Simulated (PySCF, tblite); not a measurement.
# MnH₂S₂ (sextet): geometry, vibrations, single-point energies

Aim: compute the geometry, vibrations, single-point energies of MnH₂S₂ (sextet).

Programs: tblite 0.8.0 and PySCF 2.14.0, with routines of our own; each step states its level. All values are computed. Atoms count from 0.

## Step 1: The system as given

5 atoms, charge 0, multiplicity 6; geometry from: start built from the parent or by distance geometry.

## Step 2: Geometry optimisation with GFN2-xTB

The job: settings as JSON, then the geometry in Å.

```
{"job": {"kind": "relax", "xc": "GFN2-xTB", "basis": "xTB"}, "charge": 0, "multiplicity": 6}
Mn     0.773800     0.288500     0.005500
S     -0.420800    -0.141800     1.771000
H      0.828000     0.336100     2.184100
S      0.035700     0.011100    -2.038100
H     -1.199500    -0.488200    -1.956900
```

Command:

```sh
OMP_NUM_THREADS=1 python redox_run.py task.json out
```

The driver reads the jobs from task.json and runs them one after another.

Output:

```text
step      E/eV     max force
  0    -278.08783    0.381
  1    -278.09180    0.248
  2    -278.09466    0.070
  3    -278.09480    0.050
  4    -278.09494    0.022
  5    -278.09496    0.018
  6    -278.09498    0.018
  7    -278.09500    0.019
  8    -278.09503    0.025
  9    -278.09507    0.025
 10    -278.09510    0.019
 11    -278.09512    0.018
 12    -278.09513    0.012
 13    -278.09514    0.009
```

The steps of the relaxation:

```
step  energy from step 0 (eV)  largest force (eV/Å)
   0                   0.0000                0.3806
   1                  -0.0040                0.2479
   2                  -0.0068                0.0705
   3                  -0.0070                0.0502
   4                  -0.0071                0.0221
   5                  -0.0071                0.0182
   6                  -0.0072                0.0182
   7                  -0.0072                0.0191
   8                  -0.0072                0.0247
   9                  -0.0072                0.0249
  10                  -0.0073                0.0187
  11                  -0.0073                0.0183
  12                  -0.0073                0.0122
  13                  -0.0073                0.0091
```

Distances of close pairs at the start and the end, largest changes first:

| bond | before (Å) | after (Å) | change (Å) |
| --- | --- | --- | --- |
| S1–H2 | 1.399 | 1.371 | -0.028 |
| Mn0–S3 | 2.190 | 2.174 | -0.017 |
| S3–H4 | 1.335 | 1.327 | -0.008 |
| Mn0–S1 | 2.175 | 2.178 | +0.003 |
| Mn0–H2 | 2.180 | 2.179 | -0.001 |

The final coordinates are the input of the step that follows.

## Step 3: Harmonic vibrations with GFN2-xTB

The job: settings as JSON, then the geometry in Å.

```
{"job": {"kind": "ir", "xc": "GFN2-xTB", "basis": "xTB"}, "charge": 0, "multiplicity": 6}
Mn     0.766932     0.297735    -0.001554
S     -0.407659    -0.141823     1.779006
H      0.816869     0.330555     2.176286
S      0.038734    -0.001375    -2.027698
H     -1.197633    -0.479377    -1.960410
```

Output:

```text
mode    cm-1     km/mol
  1      67.6     14.58
  2     182.7     30.88
  3     231.1    117.83
  4     258.4     20.78
  5     281.2     41.77
  6     341.4      7.65
  7     383.2     53.14
  8    2061.4    218.35
  9    2438.7     39.39
ZPE 37.357  H(298)-E 56.507  G(298)-E -47.138 kJ/mol  S 347.63 J/(mol K)
```

Hardware: 1 thread of Intel Xeon Platinum 8375C at 2.90GHz, shared host.

Which atoms move in the most intense modes:

```
cm⁻¹  km/mol                                atoms
  68    14.6           Mn0 36 %, S1 30 %, S3 26 %
 183    30.9                              H2 95 %
 231   117.8                     H4 78 %, S3 18 %
 258    20.8                              H4 89 %
 281    41.8  S1 32 %, H2 28 %, S3 22 %, Mn0 12 %
 383    53.1           H2 55 %, S1 33 %, Mn0 11 %
2061   218.3                              H2 97 %
2439    39.4                              H4 97 %
```

## Step 4: Relaxing the molecule at BP86-D3(BJ)/def2-SVP

The job: settings as JSON, then the geometry in Å.

```
{"job": {"xc": "BP86", "basis": "def2-SVP", "d3": "d3bj", "grid": 1, "kind": "geom"}, "charge": 0, "multiplicity": 6}
Mn     0.766932     0.297735    -0.001554
S     -0.407659    -0.141823     1.779006
H      0.816869     0.330555     2.176286
S      0.038734    -0.001375    -2.027698
H     -1.197633    -0.479377    -1.960410
```

Output:

```text
step   0  E = -1948.48800677  max force = 0.031818
step   1  E = -1948.49981236  max force = 0.010050
step   2  E = -1948.50253403  max force = 0.009124
step   3  E = -1948.50730301  max force = 0.008025
step   4  E = -1948.50864587  max force = 0.006265
step   5  E = -1948.50992841  max force = 0.001883
step   6  E = -1948.51024768  max force = 0.001805
step   7  E = -1948.51134863  max force = 0.005400
step   8  E = -1948.51195430  max force = 0.006241
step   9  E = -1948.51210467  max force = 0.009069
step  10  E = -1948.51251022  max force = 0.001314
step  11  E = -1948.51252656  max force = 0.000520
step  12  E = -1948.51254451  max force = 0.001311
step  13  E = -1948.51255782  max force = 0.001822
step  14  E = -1948.51257455  max force = 0.001509
step  15  E = -1948.51258659  max force = 0.000521
step  16  E = -1948.51259029  max force = 0.000143
optimisation converged
```

Run time: 92 s. Hardware: 1 thread of Intel Xeon Platinum 8375C at 2.90GHz, shared host.

Relaxation path:

```csv
step,energy from step 0 (eV),largest force component (eV/Å)
0,0.0000,1.6361
1,-0.3212,0.5168
2,-0.3953,0.4692
3,-0.5251,0.4127
4,-0.5616,0.3222
5,-0.5965,0.0968
6,-0.6052,0.0928
7,-0.6352,0.2777
8,-0.6516,0.3209
9,-0.6557,0.4663
10,-0.6668,0.0676
11,-0.6672,0.0267
12,-0.6677,0.0674
13,-0.6681,0.0937
14,-0.6685,0.0776
15,-0.6689,0.0268
16,-0.6690,0.0074
```

Close pairs (by a distance rule), those that changed most:

| bond | before (Å) | after (Å) | change (Å) |
| --- | --- | --- | --- |
| Mn0–H2 | 2.179 | 2.702 | +0.523 |
| Mn0–S3 | 2.174 | 2.258 | +0.084 |
| Mn0–S1 | 2.178 | 2.257 | +0.079 |
| S3–H4 | 1.327 | 1.368 | +0.041 |
| S1–H2 | 1.371 | 1.368 | -0.003 |

The next job starts from the end point, and lists it.

```
                         at the end point                value
  point group (found at 0.08 Å tolerance)                   C2
rotational constants (GHz, main isotopes)  121.4, 1.497, 1.494
                        dipole moment (D)                 0.85
                                     ⟨S²⟩                8.768
```

## Step 5: Single point (MnH₂S₂+ (quintet)): B3LYP-D3(BJ)/ma-def2-SVP

Geometry: BP86-D3(BJ)/def2-SVP, that of another charge or spin state.

The job: settings as JSON, then the geometry in Å.

```
{"job": {"kind": "sp", "xc": "B3LYP", "basis": "ma-def2-SVP", "d3": "d3bj", "grid": 2}, "charge": 1, "multiplicity": 5}
Mn    -0.077693     0.466011    -0.068920
S     -0.315114     0.639356     2.169125
H      0.743724    -0.190160     2.419898
S      0.225567     0.105417    -2.277014
H     -0.559261    -1.014979    -2.277453
```

Output:

```text
final grid: 47496 points
cycle   1  E = -1948.0080561740  dE =  1.700e-04  |g| = 1.361e-02  |ddm| = 2.821e-02
cycle   2  E = -1948.0000625059  dE =  7.994e-03  |g| = 9.310e-02  |ddm| = 1.964e-01
cycle   3  E = -1948.0082294853  dE = -8.167e-03  |g| = 4.356e-04  |ddm| = 1.720e-01
cycle   4  E = -1948.0082294661  dE =  1.925e-08  |g| = 4.843e-04  |ddm| = 1.295e-03
cycle   5  E = -1948.0082295714  dE = -1.053e-07  |g| = 1.810e-04  |ddm| = 8.043e-04
cycle   6  E = -1948.0082295798  dE = -8.407e-09  |g| = 1.517e-04  |ddm| = 1.739e-04
cycle   7  E = -1948.0082295937  dE = -1.393e-08  |g| = 8.889e-05  |ddm| = 1.685e-04
cycle   8  E = -1948.0082296000  dE = -6.225e-09  |g| = 3.342e-05  |ddm| = 1.320e-04
converged SCF energy = -1948.0082296000
```

It took 62 s on 1 thread of Intel Xeon Platinum 8375C at 2.90GHz, shared host.

## Step 6: Relaxing the molecule with GFN2-xTB

This step treats MnH₂S₂+ (quintet).

The job: settings as JSON, then the geometry in Å.

```
{"job": {"kind": "relax", "xc": "GFN2-xTB", "basis": "xTB"}, "charge": 1, "multiplicity": 5}
Mn    -0.061400     0.459900    -0.074200
S     -0.325800     0.648000     2.146100
H      0.761200    -0.197800     2.423100
S      0.223100     0.120000    -2.297600
H     -0.562500    -1.018800    -2.266100
```

Output:

```text
step      E/eV     max force
  0    -264.68062    1.442
  1    -264.73442    1.278
  2    -264.82406    1.412
  3    -264.87203    0.652
  4    -264.91008    0.853
  5    -265.11489    3.259
  6    -265.22399    2.486
  7    -265.69380    1.615
  8    -265.83076    1.752
  9    -265.90785    0.963
 10    -265.93572    0.542
 11    -265.96193    0.310
 12    -265.97809    0.319
 13    -265.98504    0.309
 14    -266.02451    0.456
 15    -266.08000    1.070
 16    -266.08237    2.150
 17    -266.18160    0.678
 18    -266.21372    0.385
 19    -266.22637    0.506
 20    -266.23249    0.239
 21    -266.23611    0.197
 22    -266.25364    0.214
 23    -266.25901    0.189
 24    -266.26144    0.112
 25    -266.26190    0.088
 26    -266.26237    0.086
 27    -266.26385    0.158
 28    -266.26711    0.283
 29    -266.27660    0.448
 30    -266.29672    0.286
 31    -266.28946    0.701
 32    -266.30494    0.169
 33    -266.30730    0.131
 34    -266.30916    0.152
 35    -266.30949    0.105
 36    -266.31004    0.046
 37    -266.31032    0.043
 38    -266.31045    0.023
 39    -266.31048    0.011
 40    -266.31049    0.009
```

Hardware: 1 thread of Intel Xeon Platinum 8375C at 2.90GHz, shared host.

The steps of the relaxation: (not every step is listed)

```csv
step,energy from step 0 (eV),largest force (eV/Å)
0,0.0000,1.4425
1,-0.0538,1.2784
2,-0.1434,1.4118
3,-0.1914,0.6522
4,-0.2295,0.8525
5,-0.4343,3.2591
6,-0.5434,2.4864
7,-1.0132,1.6147
8,-1.1501,1.7518
10,-1.2551,0.5419
12,-1.2975,0.3189
14,-1.3439,0.4560
16,-1.4018,2.1500
18,-1.5331,0.3855
20,-1.5519,0.2389
22,-1.5730,0.2141
24,-1.5808,0.1118
26,-1.5817,0.0863
28,-1.5865,0.2829
30,-1.6161,0.2864
32,-1.6243,0.1694
34,-1.6285,0.1521
35,-1.6289,0.1053
36,-1.6294,0.0458
37,-1.6297,0.0434
38,-1.6298,0.0226
39,-1.6299,0.0114
40,-1.6299,0.0088
```

Close pairs (by a distance rule), those that changed most:

```
  bond  before (Å)  after (Å)  change (Å)
Mn0–S3       2.267      2.089      -0.178
Mn0–S1       2.244      2.088      -0.155
 S1–H2       1.405      1.325      -0.079
 S3–H4       1.384      1.326      -0.058
```

The next job starts from the end point, and lists it.

## Step 7: Harmonic vibrations with GFN2-xTB

The job: settings as JSON, then the geometry in Å.

```
{"job": {"kind": "ir", "xc": "GFN2-xTB", "basis": "xTB"}, "charge": 1, "multiplicity": 5}
Mn    -0.178390     1.474588    -0.214626
S      0.206248     0.535480     1.610712
H      0.395270    -0.740529     1.915574
S     -0.272134     0.028424    -1.719786
H     -0.116528    -1.286613    -1.660608
```

Output:

```text
mode    cm-1     km/mol
  1     103.7      4.07
  2     269.9      0.08
  3     281.3     58.19
  4     332.0    147.67
  5     362.4     17.53
  6     455.0     12.39
  7     500.3      6.30
  8    2450.9     65.20
  9    2456.0      0.14
ZPE 43.135  H(298)-E 60.517  G(298)-E -37.237 kJ/mol  S 327.87 J/(mol K)
```

Hardware: 1 thread of Intel Xeon Platinum 8375C at 2.90GHz, shared host.

Which atoms move in the most intense modes:

```csv
cm⁻¹,km/mol,atoms
104,4.1,"S1 28 %, S3 28 %, Mn0 26 %"
281,58.2,"H2 45 %, H4 39 %"
332,147.7,"H4 30 %, H2 29 %, Mn0 15 %, S3 14 %"
362,17.5,"S1 38 %, S3 37 %, Mn0 15 %"
455,12.4,"Mn0 29 %, H4 18 %, H2 18 %, S1 17 %"
500,6.3,"H2 37 %, H4 36 %, Mn0 14 %"
2451,65.2,"H4 49 %, H2 48 %"
2456,0.1,"H2 49 %, H4 48 %"
```

## Step 8: Geometry optimisation at BP86-D3(BJ)/def2-SVP

This step treats MnH2S2+ (quintet).

The job: settings as JSON, then the geometry in Å.

```
{"job": {"xc": "BP86", "basis": "def2-SVP", "d3": "d3bj", "grid": 1, "kind": "geom"}, "charge": 1, "multiplicity": 5}
Mn    -0.178390     1.474588    -0.214626
S      0.206248     0.535480     1.610712
H      0.395270    -0.740529     1.915574
S     -0.272134     0.028424    -1.719786
H     -0.116528    -1.286613    -1.660608
```

Output:

```text
step   0  E = -1948.18469796  max force = 0.022908
step   1  E = -1948.19162324  max force = 0.012353
step   2  E = -1948.19599419  max force = 0.006679
step   3  E = -1948.19763024  max force = 0.002909
step   4  E = -1948.19802832  max force = 0.000681
step   5  E = -1948.19813470  max force = 0.001133
step   6  E = -1948.19840742  max force = 0.001832
step   7  E = -1948.19918564  max force = 0.003536
step   8  E = -1948.20114494  max force = 0.006031
step   9  E = -1948.20388531  max force = 0.004012
step  10  E = -1948.20575618  max force = 0.002757
step  11  E = -1948.20584125  max force = 0.001257
step  12  E = -1948.20592749  max force = 0.001078
step  13  E = -1948.20603558  max force = 0.001750
step  14  E = -1948.20622001  max force = 0.005923
step  15  E = -1948.20652894  max force = 0.002566
step  16  E = -1948.20685291  max force = 0.002803
step  17  E = -1948.20716614  max force = 0.001300
step  18  E = -1948.20723509  max force = 0.000651
step  19  E = -1948.20723894  max force = 0.001129
step  20  E = -1948.20723643  max force = 0.001162
step  21  E = -1948.20723996  max force = 0.000654
step  22  E = -1948.20723919  max force = 0.000444
step  23  E = -1948.20723747  max force = 0.000373
step  24  E = -1948.20723639  max force = 0.000347
step  25  E = -1948.20723582  max force = 0.000334
step  26  E = -1948.20723553  max force = 0.000326
step  27  E = -1948.20723538  max force = 0.000324
step  28  E = -1948.20723525  max force = 0.000320
step  29  E = -1948.20723512  max force = 0.000318
step  30  E = -1948.20723498  max force = 0.000314
step  31  E = -1948.20723485  max force = 0.000312
step  32  E = -1948.20723472  max force = 0.000308
step  33  E = -1948.20723458  max force = 0.000306
step  34  E = -1948.20723445  max force = 0.000302
step  35  E = -1948.20723431  max force = 0.000300
step  36  E = -1948.20723418  max force = 0.000296
optimisation converged
```

Run time: 2.6 min. Hardware: 1 thread of Intel Xeon Platinum 8375C at 2.90GHz, shared host.

The steps of the relaxation: (not every step is listed)

```
step  energy from step 0 (eV)  largest force component (eV/Å)
   0                   0.0000                          1.1780
   1                  -0.1884                          0.6352
   2                  -0.3074                          0.3434
   3                  -0.3519                          0.1496
   4                  -0.3627                          0.0350
   5                  -0.3656                          0.0583
   6                  -0.3731                          0.0942
   7                  -0.3942                          0.1818
   8                  -0.4475                          0.3101
  10                  -0.5730                          0.1418
  12                  -0.5777                          0.0554
  14                  -0.5856                          0.3046
  16                  -0.6029                          0.1441
  18                  -0.6133                          0.0335
  20                  -0.6133                          0.0598
  22                  -0.6134                          0.0228
  24                  -0.6133                          0.0178
  26                  -0.6133                          0.0168
  28                  -0.6133                          0.0165
  30                  -0.6133                          0.0161
  31                  -0.6133                          0.0160
  32                  -0.6133                          0.0158
  33                  -0.6133                          0.0157
  34                  -0.6132                          0.0155
  35                  -0.6132                          0.0154
  36                  -0.6132                          0.0152
```

Close pairs (by a distance rule), those that changed most:

| bond | before (Å) | after (Å) | change (Å) |
| --- | --- | --- | --- |
| Mn0–S1 | 2.088 | 2.173 | +0.085 |
| Mn0–S3 | 2.089 | 2.171 | +0.082 |
| S1–H2 | 1.325 | 1.373 | +0.048 |
| S3–H4 | 1.326 | 1.373 | +0.047 |

The final coordinates are the input of the step that follows.

```
                         at the end point                value
  point group (found at 0.08 Å tolerance)                   C1
rotational constants (GHz, main isotopes)  9.268, 2.478, 2.002
                                     ⟨S²⟩                6.220
```

## Step 9: Single point (MnH2S2 (sextet)): B3LYP-D3(BJ)/ma-def2-SVP

Geometry: BP86-D3(BJ)/def2-SVP, that of another charge or spin state.

The job: settings as JSON, then the geometry in Å.

```
{"job": {"kind": "sp", "xc": "B3LYP", "basis": "ma-def2-SVP", "d3": "d3bj", "grid": 2}, "charge": 0, "multiplicity": 6}
Mn    -0.142269     1.226153     0.019991
S     -0.225717    -0.218840     1.640894
H      1.130380    -0.358652     1.803722
S      0.167498     0.114054    -1.818707
H     -0.893274    -0.750714    -1.715034
```

Output:

```text
coarse grid: 25032 points
cycle   1  E = -1938.1599408399  dE =  9.025e+00  |g| = 2.806e+00  |ddm| = 2.591e+01
cycle   2  E = -1910.4099350002  dE =  2.775e+01  |g| = 5.087e+00  |ddm| = 2.808e+01
cycle   3  E = -1937.6173110101  dE = -2.721e+01  |g| = 4.136e+00  |ddm| = 9.435e+00
cycle   4  E = -1939.1858406463  dE = -1.569e+00  |g| = 3.980e+00  |ddm| = 7.479e-01
cycle   5  E = -1938.5848578461  dE =  6.010e-01  |g| = 4.059e+00  |ddm| = 4.147e-01
cycle   6  E = -1938.4735215108  dE =  1.113e-01  |g| = 4.068e+00  |ddm| = 1.430e-01
cycle   7  E = -1938.4729232774  dE =  5.982e-04  |g| = 4.068e+00  |ddm| = 3.223e-02
cycle   8  E = -1938.3829203846  dE =  9.000e-02  |g| = 4.074e+00  |ddm| = 4.080e-01
cycle   9  E = -1938.4022439336  dE = -1.932e-02  |g| = 4.073e+00  |ddm| = 4.940e-02
cycle  10  E = -1865.5087464979  dE =  7.289e+01  |g| = 6.477e+00  |ddm| = 3.488e+01
cycle  11  E = -1939.2757712233  dE = -7.377e+01  |g| = 3.992e+00  |ddm| = 3.495e+01
...
cycle  45  E = -1948.2450547323  dE = -1.866e+00  |g| = 2.713e-01  |ddm| = 1.564e+00
cycle  46  E = -1948.2470642210  dE = -2.009e-03  |g| = 3.052e-01  |ddm| = 9.307e-01
cycle  47  E = -1948.3082813779  dE = -6.122e-02  |g| = 8.162e-02  |ddm| = 4.908e-01
cycle  48  E = -1948.3109063593  dE = -2.625e-03  |g| = 4.835e-02  |ddm| = 9.840e-02
cycle  49  E = -1948.3121269522  dE = -1.221e-03  |g| = 1.381e-02  |ddm| = 1.049e-01
cycle  50  E = -1948.3122514428  dE = -1.245e-04  |g| = 2.327e-03  |ddm| = 2.575e-02
cycle  51  E = -1948.3122543542  dE = -2.911e-06  |g| = 7.136e-04  |ddm| = 4.435e-03
cycle  52  E = -1948.3122547724  dE = -4.183e-07  |g| = 2.490e-04  |ddm| = 1.653e-03
cycle  53  E = -1948.3122548632  dE = -9.078e-08  |g| = 8.274e-05  |ddm| = 7.777e-04
cycle  54  E = -1948.3122548713  dE = -8.121e-09  |g| = 1.382e-05  |ddm| = 2.501e-04
converged SCF energy = -1948.3122548713
```

Run time: 50 s. Hardware: 1 thread of Intel Xeon Platinum 8375C at 2.90GHz, shared host.

## Step 10: Single point (MnH2S2+ (quintet)): B3LYP-D3(BJ)/ma-def2-SVP

Geometry: BP86-D3(BJ)/def2-SVP.

The job: settings as JSON, then the geometry in Å.

```
{"job": {"kind": "sp", "xc": "B3LYP", "basis": "ma-def2-SVP", "d3": "d3bj", "grid": 2}, "charge": 1, "multiplicity": 5}
Mn    -0.142269     1.226153     0.019991
S     -0.225717    -0.218840     1.640894
H      1.130380    -0.358652     1.803722
S      0.167498     0.114054    -1.818707
H     -0.893274    -0.750714    -1.715034
```

Output:

```text
coarse grid: 25032 points
cycle   1  E = -1937.7116102650  dE =  9.473e+00  |g| = 2.818e+00  |ddm| = 2.562e+01
cycle   2  E = -1912.4879397064  dE =  2.522e+01  |g| = 4.952e+00  |ddm| = 2.780e+01
cycle   3  E = -1937.2007081285  dE = -2.471e+01  |g| = 4.144e+00  |ddm| = 9.173e+00
cycle   4  E = -1938.2566086223  dE = -1.056e+00  |g| = 4.050e+00  |ddm| = 7.695e-01
cycle   5  E = -1937.8271374287  dE =  4.295e-01  |g| = 4.095e+00  |ddm| = 7.895e-01
cycle   6  E = -1937.8325230847  dE = -5.386e-03  |g| = 4.100e+00  |ddm| = 7.402e-01
cycle   7  E = -1937.6337780383  dE =  1.987e-01  |g| = 4.112e+00  |ddm| = 3.927e-01
cycle   8  E = -1937.6862998897  dE = -5.252e-02  |g| = 4.108e+00  |ddm| = 1.837e-01
cycle   9  E = -1937.5978976995  dE =  8.840e-02  |g| = 4.117e+00  |ddm| = 5.974e-01
cycle  10  E = -1865.1779492727  dE =  7.242e+01  |g| = 6.591e+00  |ddm| = 2.613e+01
cycle  11  E = -1944.0060776190  dE = -7.883e+01  |g| = 3.168e+00  |ddm| = 2.625e+01
cycle  12  E = -1941.2713057236  dE =  2.735e+00  |g| = 3.731e+00  |ddm| = 1.072e+00
cycle  13  E = -1942.8250106718  dE = -1.554e+00  |g| = 3.244e+00  |ddm| = 1.081e+00
cycle  14  E = -1947.7538694845  dE = -4.929e+00  |g| = 5.266e-01  |ddm| = 2.270e+00
cycle  15  E = -1947.8566006782  dE = -1.027e-01  |g| = 4.476e-01  |ddm| = 1.497e+00
cycle  16  E = -1947.9682591724  dE = -1.117e-01  |g| = 2.440e-01  |ddm| = 7.961e-01
cycle  17  E = -1947.9928487350  dE = -2.459e-02  |g| = 1.643e-01  |ddm| = 2.285e-01
cycle  18  E = -1948.0041833398  dE = -1.133e-02  |g| = 7.965e-02  |ddm| = 9.411e-02
cycle  19  E = -1948.0131065188  dE = -8.923e-03  |g| = 1.838e-02  |ddm| = 2.136e-01
cycle  20  E = -1948.0155159882  dE = -2.409e-03  |g| = 1.255e-02  |ddm| = 1.268e-01
cycle  21  E = -1948.0164759564  dE = -9.600e-04  |g| = 6.118e-03  |ddm| = 9.357e-02
cycle  22  E = -1948.0166854219  dE = -2.095e-04  |g| = 2.503e-03  |ddm| = 5.466e-02
cycle  23  E = -1948.0167039682  dE = -1.855e-05  |g| = 1.106e-03  |ddm| = 1.201e-02
cycle  24  E = -1948.0167112134  dE = -7.245e-06  |g| = 5.606e-04  |ddm| = 9.239e-03
final grid: 47496 points
cycle  25  E = -1948.0166727031  dE = -6.227e-07  |g| = 1.073e-03  |ddm| = 3.438e-03
cycle  26  E = -1948.0166683265  dE =  4.377e-06  |g| = 3.023e-03  |ddm| = 5.263e-03
cycle  27  E = -1948.0166739208  dE = -5.594e-06  |g| = 3.024e-04  |ddm| = 3.650e-03
cycle  28  E = -1948.0166740346  dE = -1.138e-07  |g| = 2.023e-04  |ddm| = 7.149e-04
cycle  29  E = -1948.0166741986  dE = -1.640e-07  |g| = 1.329e-04  |ddm| = 1.217e-03
cycle  30  E = -1948.0166742717  dE = -7.305e-08  |g| = 1.789e-05  |ddm| = 1.365e-03
cycle  31  E = -1948.0166742722  dE = -5.675e-10  |g| = 7.097e-06  |ddm| = 6.808e-05
converged SCF energy = -1948.0166742722
```

Wall time 47 s (1 thread of Intel Xeon Platinum 8375C at 2.90GHz, shared host).

(Continued in part 2 of 4.)
